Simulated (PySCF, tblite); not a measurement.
# C3H7N3SeSi2: geometry, infrared bands and NMR shifts

Wanted: the infrared bands and NMR shifts of C3H7N3SeSi2 (`C[Se][Si@](N)(C#N)[SiH2]C#N`), by calculation.

Computed with tblite 0.8.0 and PySCF 2.14.0, with density-fitted response routines of our own, on a single molecule in the gas phase. Atoms count from 0, in the outputs and in this text.

**1. Starting geometry**

16 atoms, charge 0, multiplicity 1; geometry from: force field or distance geometry start.

Bonds of the start (Å): C0–Se1 1.97, Se1–Si2 2.28, Si2–N3 1.78, Si2–C4 1.82, C4–N5 1.15, Si2–Si6 2.23, Si6–C7 1.81, C7–N8 1.14, C0–H9 1.09, C0–H10 1.12, C0–H11 1.10, N3–H12 1.07, N3–H13 1.05, Si6–H14 1.47, Si6–H15 1.49.

**2. Optimising the geometry with GFN2-xTB**

Job settings and geometry (Å):

```
{"job": {"kind": "relax", "xc": "GFN2-xTB", "basis": "xTB"}, "charge": 0, "multiplicity": 1}
C      3.130800     0.174000     0.114800
Se     1.600000     0.971800     1.067800
Si    -0.245700     0.114700     0.039300
N      0.084900    -1.600900    -0.276900
C     -0.480500     1.057400    -1.500100
N     -0.637100     1.638500    -2.480300
Si    -1.958400     0.381600     1.437300
C     -3.493500     0.159100     0.504300
N     -4.457300     0.015100    -0.092400
H      4.076300     0.499200     0.547900
H      2.994000     0.507400    -0.946300
H      2.996100    -0.921800     0.112700
H     -0.781300    -2.146900     0.019800
H      0.929700    -1.936200     0.238900
H     -1.886500     1.752100     1.970100
H     -1.879200    -0.656300     2.499000
```

On the command line:

```
> OMP_NUM_THREADS=1 python probes_run.py task.json out
```

One launch serves the whole session: the jobs run in the order shown.

What it wrote:

```text
step      E/eV     max force
  0    -688.07520    2.107
  1    -688.26007    3.906
  2    -688.19982    4.156
  3    -688.39775    0.941
  4    -688.42423    0.464
  5    -688.46064    2.051
  6    -688.48346    1.352
  7    -688.50443    0.346
  8    -688.51407    0.284
  9    -688.53031    0.748
 10    -688.54658    0.837
 11    -688.56154    0.500
 12    -688.57207    0.308
 13    -688.57930    0.549
 14    -688.58529    0.513
 15    -688.59094    0.272
 16    -688.59727    0.248
 17    -688.60425    0.471
 18    -688.61058    0.517
 19    -688.61508    0.258
 20    -688.61751    0.143
 21    -688.61999    0.242
 22    -688.62259    0.223
 23    -688.62465    0.137
 24    -688.62653    0.142
 25    -688.62874    0.148
 26    -688.63111    0.185
 27    -688.63315    0.162
 28    -688.63462    0.135
 29    -688.63628    0.088
 30    -688.63743    0.086
 31    -688.63835    0.092
 32    -688.63926    0.180
 33    -688.64041    0.127
 34    -688.64202    0.106
 35    -688.64389    0.115
 36    -688.64530    0.123
 37    -688.64690    0.154
 38    -688.64879    0.107
 39    -688.65053    0.141
 40    -688.65215    0.102
 41    -688.65336    0.148
 42    -688.65503    0.124
 43    -688.65680    0.140
 44    -688.65924    0.173
 45    -688.66062    0.095
 46    -688.66163    0.137
 47    -688.66218    0.080
 48    -688.66323    0.089
 49    -688.66405    0.079
 50    -688.66475    0.075
 51    -688.66510    0.045
 52    -688.66536    0.045
 53    -688.66564    0.047
 54    -688.66603    0.077
 55    -688.66657    0.099
 56    -688.66740    0.100
 57    -688.66860    0.088
 58    -688.67021    0.109
 59    -688.67220    0.141
 60    -688.67454    0.175
 61    -688.67682    0.155
 62    -688.67856    0.098
 63    -688.67992    0.096
 64    -688.68118    0.095
 65    -688.68251    0.110
 66    -688.68393    0.099
 67    -688.68528    0.086
 68    -688.68609    0.191
 69    -688.68639    0.122
 70    -688.68728    0.068
 71    -688.68770    0.069
 72    -688.68824    0.051
 73    -688.68886    0.082
 74    -688.68974    0.108
 75    -688.69072    0.079
 76    -688.69157    0.092
 77    -688.69205    0.053
 78    -688.69239    0.058
 79    -688.69270    0.066
 80    -688.69313    0.086
 81    -688.69364    0.071
 82    -688.69408    0.050
 83    -688.69433    0.043
 84    -688.69450    0.036
 85    -688.69467    0.044
 86    -688.69495    0.047
 87    -688.69522    0.038
 88    -688.69543    0.038
 89    -688.69564    0.042
 90    -688.69591    0.043
 91    -688.69630    0.051
 92    -688.69676    0.067
 93    -688.69723    0.076
 94    -688.69765    0.051
 95    -688.69799    0.058
 96    -688.69835    0.051
 97    -688.69884    0.072
 98    -688.69921    0.069
 99    -688.69944    0.041
100    -688.69958    0.035
101    -688.69967    0.025
102    -688.69973    0.030
103    -688.69987    0.038
104    -688.70012    0.051
105    -688.70061    0.080
106    -688.70137    0.072
107    -688.70210    0.127
108    -688.70256    0.102
109    -688.70290    0.118
110    -688.70327    0.078
111    -688.70407    0.153
112    -688.70474    0.085
113    -688.70532    0.083
114    -688.70556    0.079
115    -688.70580    0.036
116    -688.70604    0.036
117    -688.70621    0.043
118    -688.70632    0.041
119    -688.70641    0.023
120    -688.70650    0.024
121    -688.70659    0.032
122    -688.70669    0.037
123    -688.70685    0.036
124    -688.70708    0.036
125    -688.70738    0.041
126    -688.70776    0.049
127    -688.70811    0.068
128    -688.70835    0.079
129    -688.70872    0.060
130    -688.70902    0.034
131    -688.70919    0.033
132    -688.70937    0.037
133    -688.70953    0.033
134    -688.70970    0.044
135    -688.70991    0.052
136    -688.71021    0.060
137    -688.71059    0.064
138    -688.71096    0.065
139    -688.71125    0.048
140    -688.71154    0.047
141    -688.71182    0.035
142    -688.71204    0.027
143    -688.71233    0.034
144    -688.71263    0.060
145    -688.71295    0.048
146    -688.71326    0.040
147    -688.71335    0.024
148    -688.71339    0.016
149    -688.71341    0.019
150    -688.71345    0.017
151    -688.71348    0.017
152    -688.71353    0.022
153    -688.71360    0.035
154    -688.71366    0.022
155    -688.71374    0.024
156    -688.71382    0.026
157    -688.71388    0.021
158    -688.71392    0.022
159    -688.71396    0.017
160    -688.71400    0.021
161    -688.71406    0.021
162    -688.71411    0.024
163    -688.71415    0.018
164    -688.71417    0.014
165    -688.71418    0.007
```

Step by step: (not every step is listed) (the energy doesn't fall at every step)

```
step  energy from step 0 (eV)  largest force (eV/Å)
   0                   0.0000                2.1074
   1                  -0.1849                3.9061
   2                  -0.1246                4.1560
   3                  -0.3225                0.9408
   4                  -0.3490                0.4639
   5                  -0.3854                2.0505
   6                  -0.4083                1.3520
   7                  -0.4292                0.3456
   8                  -0.4389                0.2844
  23                  -0.5494                0.1368
  38                  -0.5736                0.1066
  53                  -0.5904                0.0473
  68                  -0.6109                0.1910
  83                  -0.6191                0.0425
  98                  -0.6240                0.0694
 113                  -0.6301                0.0834
 128                  -0.6332                0.0792
 143                  -0.6371                0.0341
 158                  -0.6387                0.0219
 160                  -0.6388                0.0206
 161                  -0.6389                0.0208
 162                  -0.6389                0.0237
 163                  -0.6390                0.0180
 164                  -0.6390                0.0144
 165                  -0.6390                0.0073
```

Close pairs (by a distance rule), those that changed most:

```
   bond  before (Å)  after (Å)  change (Å)
Si2–Si6       2.227      2.327      +0.100
 Si2–C4       1.820      1.886      +0.066
 Si2–N3       1.776      1.715      -0.060
 N3–H12       1.066      1.006      -0.060
 Si6–C7       1.810      1.865      +0.055
 N3–H13       1.045      1.007      -0.038
Se1–Si2       2.280      2.316      +0.036
 C0–H10       1.121      1.086      -0.034
```

The end geometry stands in the next job.

**3. Vibrational analysis with GFN2-xTB**

Job settings and geometry (Å):

```
{"job": {"kind": "ir", "xc": "GFN2-xTB", "basis": "xTB"}, "charge": 0, "multiplicity": 1}
C      3.047489     0.397412    -0.060247
Se     1.859455     0.146659     1.470696
Si    -0.144669    -0.113703     0.340174
N     -0.290432    -1.780303    -0.038356
C      0.084746     0.923952    -1.218446
N      0.238682     1.567811    -2.153679
Si    -1.997816     0.662431     1.513807
C     -3.411767    -0.177984     0.633998
N     -4.242082    -0.724863     0.063639
H      4.050137     0.522919     0.338569
H      2.748497     1.285571    -0.609646
H      3.008891    -0.478796    -0.701692
H     -1.111727    -2.167040    -0.471980
H      0.507690    -2.385495    -0.144189
H     -2.264251     2.095702     1.383762
H     -2.090443     0.234670     2.909663
```

What it wrote:

```text
mode    cm-1     km/mol
  1      15.7      1.82
  2      18.9      6.47
  3      46.5      5.53
  4      72.4      8.73
  5      77.8      4.60
  6      96.8      2.81
  7     103.2      5.59
  8     130.9     11.58
  9     151.8      2.36
 10     165.6      8.72
 11     202.9     17.10
 12     251.2      3.38
 13     270.8     20.49
 14     300.5     27.60
 15     306.5     47.06
 16     340.1     48.98
 17     357.1     41.28
 18     396.9     45.97
 19     458.0     69.25
 20     548.1     16.22
 21     566.5     13.79
 22     601.7     49.09
 23     613.9     68.30
 24     672.0    277.89
 25     753.6    191.36
 26     767.0    113.51
 27     892.7      0.36
 28     896.7     20.52
 29     912.5    126.65
 30    1294.9     14.52
 31    1435.1      6.10
 32    1438.7      5.56
 33    1484.0     73.64
 34    2260.3    245.18
 35    2266.4    193.30
 36    2332.4     51.99
 37    2342.1     57.50
 38    3012.7      7.03
 39    3023.9      9.11
 40    3032.6      7.47
 41    3464.9     19.81
 42    3509.8      0.04
```

Which atoms move in the most intense modes:

```
cm⁻¹  km/mol                                   atoms
 458    69.2                      Si2 53 %, Si6 22 %
 672   277.9            Si6 33 %, H14 27 %, H15 23 %
 754   191.4  H15 34 %, H14 33 %, H12 12 %, H13 11 %
 767   113.5  H12 28 %, H13 27 %, H15 14 %, H14 13 %
 912   126.7                       N3 49 %, Si2 37 %
1484    73.6             H12 45 %, H13 44 %, N3 11 %
2260   245.2                                H14 96 %
2266   193.3                                H15 96 %
```

**4. Nuclear shieldings: PBE0/pcSseg-1**

The job, as its differences from that of step 3:

```diff
@@ -1,2 +1,2 @@
-{"job": {"kind": "ir", "xc": "GFN2-xTB", "basis": "xTB"}, "charge": 0, "multiplicity": 1}
+{"job": {"kind": "nmr", "xc": "PBE0", "basis": "pcSseg-1"}, "charge": 0, "multiplicity": 1}
 C      3.047489     0.397412    -0.060247
```

With the program's defaults for keys left out, this is: GIAO PBE0/pcSseg-1 NMR shielding, non-relativistic, gas phase.

What it wrote:

```text
coarse grid: 68360 points
cycle   1  E = -3262.0920595473  dE = -1.668e-01  |g| = 9.044e-01  |ddm| = 3.991e+00
cycle   2  E = -3261.8156436519  dE =  2.764e-01  |g| = 1.319e+00  |ddm| = 1.405e+00
cycle   3  E = -3262.1573269428  dE = -3.417e-01  |g| = 4.636e-01  |ddm| = 1.121e+00
cycle   4  E = -3262.1997624417  dE = -4.244e-02  |g| = 1.131e-01  |ddm| = 2.759e-01
cycle   5  E = -3262.2022524003  dE = -2.490e-03  |g| = 2.965e-02  |ddm| = 1.067e-01
cycle   6  E = -3262.2024376887  dE = -1.853e-04  |g| = 5.586e-03  |ddm| = 2.816e-02
cycle   7  E = -3262.2024418491  dE = -4.160e-06  |g| = 3.943e-03  |ddm| = 7.196e-03
cycle   8  E = -3262.2024450683  dE = -3.219e-06  |g| = 1.131e-03  |ddm| = 2.706e-03
final grid: 141136 points
cycle   9  E = -3262.2024217398  dE =  8.290e-07  |g| = 2.324e-03  |ddm| = 2.717e-03
cycle  10  E = -3262.2024167128  dE =  5.027e-06  |g| = 5.367e-03  |ddm| = 4.179e-03
cycle  11  E = -3262.2024228951  dE = -6.182e-06  |g| = 3.032e-04  |ddm| = 2.881e-03
cycle  12  E = -3262.2024229213  dE = -2.612e-08  |g| = 4.221e-05  |ddm| = 3.583e-04
cycle  13  E = -3262.2024229216  dE = -3.820e-10  |g| = 1.468e-05  |ddm| = 4.031e-05
converged SCF energy = -3262.2024229216

GIAO shielding tensors (ppm)
atom      isotropic    diamagn.    paramagn.     s11        s22        s33       span
  0 C      174.265     248.778     -74.513    157.593    174.590    190.613     33.020
  1 Se    1935.901    3002.442   -1066.540   1761.423   1870.053   2176.228    414.805
  2 Si     376.033     880.153    -504.120    311.282    393.331    423.487    112.205
  3 N      237.359     320.711     -83.351    198.430    244.204    269.444     71.014
  4 C       62.635     267.150    -204.515    -53.690    -47.708    289.303    342.992
  5 N      -92.041     339.519    -431.561   -289.442   -252.491    265.809    555.251
  6 Si     451.958     878.771    -426.813    435.014    458.713    462.146     27.131
  7 C       66.041     263.269    -197.228    -46.347    -44.147    288.617    334.964
  8 N     -105.063     336.381    -441.444   -308.151   -304.873    297.835    605.986
  9 H       29.718      28.095       1.623     23.184     26.347     39.622     16.438
 10 H       29.021      30.402      -1.381     22.939     27.186     36.937     13.999
 11 H       29.335      30.664      -1.329     22.828     27.286     37.891     15.063
 12 H       30.285      33.203      -2.918     21.932     26.211     42.714     20.782
 13 H       30.386      32.222      -1.837     22.412     28.313     40.431     18.019
 14 H       27.381      27.064       0.316     23.870     25.714     32.558      8.687
 15 H       27.541      26.722       0.818     23.598     26.259     32.766      9.168
```

Wall time 100 s (1 thread of Arm Neoverse V1, shared host); peak memory 0.98 GiB.

The references, computed at this level on geometries of the same kind, shield at (ppm): 1H TMS 31.72, 13C TMS 186.9, 29Si TMS 349.2, 15N NH3 267.7, 77Se Me2Se 1758. Their shielding less the atom's gives the shift. The references are single molecules in the gas phase, so shifts against H2O, NH3, PH3, H3PO4 or CFCl3 are not on the usual liquid scales and can be off by tens of ppm. Atoms listed in one row are averaged.

```
       atoms                               environment  σ (ppm)  δ (ppm)
          C4                            nitrile carbon     62.6    124.3
          C7                            nitrile carbon     66.0    120.9
          C0                methyl carbon bonded to Se    174.3     12.7
         H14     hydrogen on a silicon bonded to C, Si    27.38     4.34
         H15     hydrogen on a silicon bonded to C, Si    27.54     4.18
H9, H10, H11  hydrogen on a methyl carbon bonded to Se    29.36     2.36
    H12, H13       hydrogen on a nitrogen bonded to Si    30.34     1.38
         Se1                  selenium bonded to C, Si     1936     -178
         Si2            silicon bonded to C, N, Se, Si    376.0    -26.9
         Si6              silicon bonded to C, Si, 2 H    452.0   -102.8
          N8                          nitrile nitrogen   -105.1    372.8
          N5                          nitrile nitrogen    -92.0    359.8
          N3                nitrogen bonded to Si, 2 H    237.4     30.4
```

The run also stored atomic charges by several schemes (e):

```
atoms  Mulliken    IAO  Hirshfeld  ESP fit
   C0     -0.34  -0.52      -0.13    -0.65
  Se1     -0.38  -0.08      -0.04    -0.11
  Si2      0.80   0.76       0.32     0.38
   N3     -0.61  -0.83      -0.31    -0.94
   C4     -0.22  -0.18      -0.04     0.26
   N5     -0.20  -0.20      -0.19    -0.41
  Si6      0.45   0.46       0.30     0.07
   C7     -0.20  -0.15      -0.03     0.27
   N8     -0.20  -0.19      -0.19    -0.41
```

Mayer bond orders: C0–Se1 1.02, Se1–Si2 0.98, Si2–N3 1.09, Si2–C4 0.73, C4–N5 2.90, Si2–Si6 0.89, Si6–C7 0.82, C7–N8 2.92.

The fields below are evaluated on a grid from the run's orbitals.

Frontier orbitals at PBE0/pcSseg-1, with the share of their density that lies nearest to each atom:

```
orbital  energy (eV)                       lies on
   HOMO        -7.19                      Se1 79 %
   LUMO        -1.59  Si2 22 %; Se1 14 %; Si6 12 %
```

ELF in a plane through or near 6 of the atoms.

Ten even steps from ' ' (0.00) to '@' (1.00):
```
                                                        
                                                        
                                  ..::..                
                                --@@@@@@++              
                                **@@@@@@%%::            
                    ..::..    ..**@@@@@@%%..            
              ..    ..--::    ..++@@@@@@++              
        ::==--++++::..----::::##**..::..--::..          
        ##%%##++**++::--++::..%%@@....--@@##++--        
        **##**==::++::==++::##--@@++==@@##****==..      
        ..::**%%%%==..----==##..++--==##==++##==::      
          ..@@@@@@==  ..::::::==::  ..++**##**++--..    
          ..@@@@@@::    ::####**--    ::==++++++--      
            --**--    ::**%%==##%%++    ::::----..      
                      **@@%%**@@@@%%        ..          
                      ==%%##::**%%**                    
                        --::  ..--..                    
                                                        
                                                        
                                                        
```
The map spans 13.5 Å across and 9.9 Å up, centred on the molecule. Atoms in the plane (x, y in Å): C0 (-3.1, 0.3), Si2 (0.2, -0.1), N3 (0.4, -1.8), H11 (-3.1, -0.7), H12 (1.1, -2.3), H14 (2.3, 2.4).

log10 of the density (e/Å³) in the same plane.

Values, 10 rows by 14 columns:
```
-4.0 -4.0 -4.0 -4.0 -4.0 -4.0 -4.0 -4.0 -4.0 -4.0 -4.0 -4.0 -4.0 -4.0
-4.0 -4.0 -4.0 -4.0 -4.0 -4.0 -4.0 -3.8 -2.9 -2.4 -2.8 -3.8 -4.0 -4.0
-4.0 -4.0 -4.0 -3.4 -3.1 -2.7 -2.7 -2.7 -1.6 -0.6 -1.5 -2.9 -4.0 -4.0
-4.0 -3.9 -2.5 -1.7 -1.5 -1.5 -1.5 -1.7 -0.8  0.0 -0.9 -2.3 -3.4 -4.0
-4.0 -3.2 -1.4 -0.1  0.1 -0.7 -0.6 -0.5 -0.2  0.1 -0.2 -1.0 -2.2 -3.9
-4.0 -3.3 -1.7 -0.3  0.1 -0.9 -0.6  1.5 -0.6 -0.7  0.1 -0.3 -1.5 -3.2
-4.0 -4.0 -2.6 -1.1 -0.9 -1.8 -0.9  0.4 -0.5 -1.7 -1.0 -0.7 -1.6 -3.4
-4.0 -4.0 -3.8 -2.9 -2.8 -2.5 -0.6  0.2  0.0 -1.9 -2.3 -2.1 -2.8 -4.0
-4.0 -4.0 -4.0 -4.0 -4.0 -3.5 -1.9 -1.7 -1.7 -3.0 -4.0 -4.0 -4.0 -4.0
-4.0 -4.0 -4.0 -4.0 -4.0 -4.0 -4.0 -3.8 -4.0 -4.0 -4.0 -4.0 -4.0 -4.0
```
The map spans 13.5 Å across and 9.9 Å up, centred on the molecule. Atoms in the plane (x, y in Å): C0 (-3.1, 0.3), Si2 (0.2, -0.1), N3 (0.4, -1.8), H11 (-3.1, -0.7), H12 (1.1, -2.3), H14 (2.3, 2.4).

On the surface of density 0.002 e/bohr³ the electrostatic potential runs from -1.56 V near N5 to 1.95 V near H13.

**5. Outcome**

| quantity | value |
| --- | --- |
| strongest single infrared mode (GFN2-xTB) | 672 cm⁻¹, 278 km/mol |
| zero-point energy (GFN2-xTB) | 59.9 kcal/mol |
| 13C shifts against TMS (PBE0/pcSseg-1) | 124.3, 120.9, 12.7 ppm |
| 1H shifts against TMS (PBE0/pcSseg-1, means over atoms taken as alike) | 4.34, 4.18, 2.36, 1.38 ppm |
| 77Se shifts against Me2Se (PBE0/pcSseg-1) | -178 ppm |
| 29Si shifts against TMS (PBE0/pcSseg-1) | -26.9, -102.8 ppm |
| 15N shifts against NH3 (PBE0/pcSseg-1) | 372.8, 359.8, 30.4 ppm |
| surface potential, least and greatest | -1.56 V and 1.95 V |

**Reading.** The optimisation took 165 steps and gained 0.639 eV; among the close pairs (by a distance rule), Si2–Si6 changed most, from 2.227 to 2.327 Å. All 42 modes are real, so the xTB geometry is a minimum. The strongest single mode, at 672 cm⁻¹, is spread over several atoms, Si6, H14, H15 among them. Unscaled tight-binding wavenumbers are off by several per cent, some by more. Its intensities can rank the bands wrongly. At PBE0/pcSseg-1: Shielding is most anisotropic at N8 (span 606 ppm, paramagnetic term -441 ppm). At PBE0/pcSseg-1, counted by nearest atom on the grid, the HOMO lies on Se1 79 %, the LUMO on Si2 22 %; Se1 14 %. Spin-orbit coupling is left out, which matters for shieldings and couplings at and beside the heavy atoms.
